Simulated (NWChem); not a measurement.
Species: ethylene glycol (C₂H₆O₂); SMILES OCCO

```xyz
10

O     -0.5831    -1.3076    -0.1812
C      0.5992    -0.6760     0.2547
C      0.5553     0.7329    -0.2941
O     -0.5948     1.3990     0.1348
H     -0.7096    -2.1191     0.3178
H      0.6451    -0.6296     1.3599
H      1.5076    -1.1991    -0.1046
H      1.4342     1.2977     0.0561
H      0.6160     0.6830    -1.4015
H     -1.3174     0.7746    -0.0138
```
Atoms are numbered in this order, from 1.

All runs: NWChem. Pople sets run with spherical d functions. Structure relaxed at the PBE0/def2-SVP level. Absolute isotropic GIAO shieldings of the H sites, static isolated molecule.

```
row  σ, PBE/pcSseg-1 (ppm)  σ, B3LYP/6-311G** (ppm)
---  ---------------------  -----------------------
H9                   27.08                    27.83
H6                   27.31                    27.99
H7                   27.34                    28.08
H8                   27.72                 withheld
H10                  29.49                    30.21
H5                   31.05                    31.75
```

**Question.** Fit a straight line of the last column on the one before it, predict the withheld value, and compare with the run.

**Answer.** 
1. Means of the 5 shown rows: x = 28.454, y = 29.172. Slope Σ(x − x̄)(y − ȳ)/Σ(x − x̄)² = 12.18/12.25 = 0.9943; intercept 0.880.
2. The shown rows scatter about the line by 0.024 (root mean square); the largest residual is -0.04, at H6.
3. At x = 27.72 (H8; inside the shown range) the line gives 28.44.
4. The run gives 28.39, -0.05 from the line, 2.1 times the scatter.
